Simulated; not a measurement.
# SiC2N4: the cost of one run

Computed with an electronic-structure code (DFT, PBE, plane-wave PAW, default files, scalar-relativistic, frozen cores, unless a step's input says otherwise).

1 further run of the same task is left out (it didn't finish).

## (1) The structure to begin with

The structure is cubic, space group Pn-3m (No. 224). The conventional cell has a = 6.189 Å, b = 6.189 Å, c = 6.189 Å, α = 90.00°, β = 90.00°, γ = 90.00°. Si (site symmetry -43m) has 4 N at 1.58 Å as nearest neighbours. C (site symmetry -3m) is surrounded by 2 N at 1.10 Å. Around N (site symmetry 3m) lie 1 C at 1.10 Å.

Coordinates:

```cif
data_structure
_symmetry_space_group_name_H-M 'P 1'
_symmetry_Int_Tables_number 1
_cell_length_a 6.1885
_cell_length_b 6.1885
_cell_length_c 6.1885
_cell_angle_alpha 90.000
_cell_angle_beta 90.000
_cell_angle_gamma 90.000
_cell_volume 237.00
loop_
_atom_site_label
_atom_site_type_symbol
_atom_site_fract_x
_atom_site_fract_y
_atom_site_fract_z
_atom_site_occupancy
Si1 Si 0.00000 0.00000 0.00000 1
Si2 Si 0.50000 0.50000 0.50000 1
C1 C 0.75000 0.75000 0.75000 1
C2 C 0.75000 0.25000 0.25000 1
C3 C 0.25000 0.25000 0.75000 1
C4 C 0.25000 0.75000 0.25000 1
N1 N 0.85300 0.85300 0.85300 1
N2 N 0.64700 0.35300 0.35300 1
N3 N 0.14700 0.14700 0.85300 1
N4 N 0.35300 0.64700 0.35300 1
N5 N 0.85300 0.14700 0.14700 1
N6 N 0.64700 0.64700 0.64700 1
N7 N 0.14700 0.85300 0.14700 1
N8 N 0.35300 0.35300 0.64700 1
```

The earlier run gave: gap on the mesh 4.22 eV, largest force 8.956 eV/Å, pressure 43.2 GPa.

The printed gradients, by site:

| site | atoms | first shell | V_zz (10²¹ V/m²) | η | C_Q (MHz) |
| --- | --- | --- | --- | --- | --- |
| Si | 1, 2 | 4 N at 1.58 Å | 0.00 | – | – |
| C | 3, 4, 5, 6 | 2 N at 1.10 Å, angle 180° | -2.98 | 0.00 | – |
| N | 7, 8, 9, 10, … | 1 C at 1.10 Å, 1 Si at 1.58 Å, angle 180° | 2.44 | 0.00 | 1.21 (¹⁴N) |

Conventions: |V_zz| ≥ |V_yy| ≥ |V_xx|, η = (V_xx − V_yy)/V_zz, C_Q = eQV_zz/h. Quadrupole moments are those of Pyykkö's year-2017 table. A dash under C_Q marks elements without a common quadrupolar isotope.

## (2) Z stretched by -2 %, ions relaxed

File input.yaml:

```yaml
crystal:
  lattice:
    - [6.1885, 0.0, 0.0]
    - [0.0, 6.1885, 0.0]
    - [0.0, 0.0, 6.06473]
  atoms:
    - { symbol: Si, position: [0.0, 0.0, 0.0] }
    - { symbol: Si, position: [0.5, 0.5, 0.5] }
    - { symbol: C, position: [0.75, 0.75, 0.75] }
    - { symbol: C, position: [0.75, 0.25, 0.25] }
    - { symbol: C, position: [0.25, 0.25, 0.75] }
    - { symbol: C, position: [0.25, 0.75, 0.25] }
    - { symbol: "N", position: [0.8567194644, 0.8567194644, 0.8567194644] }
    - { symbol: "N", position: [0.6432805356, 0.3567194644, 0.3567194644] }
    - { symbol: "N", position: [0.1432805356, 0.1432805356, 0.8567194644] }
    - { symbol: "N", position: [0.3567194644, 0.6432805356, 0.3567194644] }
    - { symbol: "N", position: [0.8567194644, 0.1432805356, 0.1432805356] }
    - { symbol: "N", position: [0.6432805356, 0.6432805356, 0.6432805356] }
    - { symbol: "N", position: [0.1432805356, 0.8567194644, 0.1432805356] }
    - { symbol: "N", position: [0.3567194644, 0.3567194644, 0.6432805356] }
kpoints:
  mp_grid: { grid: [5, 5, 5] }
scf:
  occupations: { method: fermi_dirac, width: 0.02 }
hamiltonian:
  xc: pbe
  pseudopotentials: { kind: paw, frozen_core: stored }
output:
  forces: true
  stress: true
  populations: true
  efg: { quadrupole_moments_barn: { "N": 0.02044 } }
relax:
  f_tol: 0.02
  max_steps: 60
```

Run with:

```
> dft run input.yaml --threads 4 --pin off --max-ram 8192MiB --backend cpu --events-out ev --progress --plain --runs-dir out
```

Q: Estimate wall time and peak memory on 4 threads of Intel Xeon Platinum 8259CL at 2.50GHz (Skylake/Cascade Lake), shared host.

About 32 s, with a peak of 0.76 GiB.
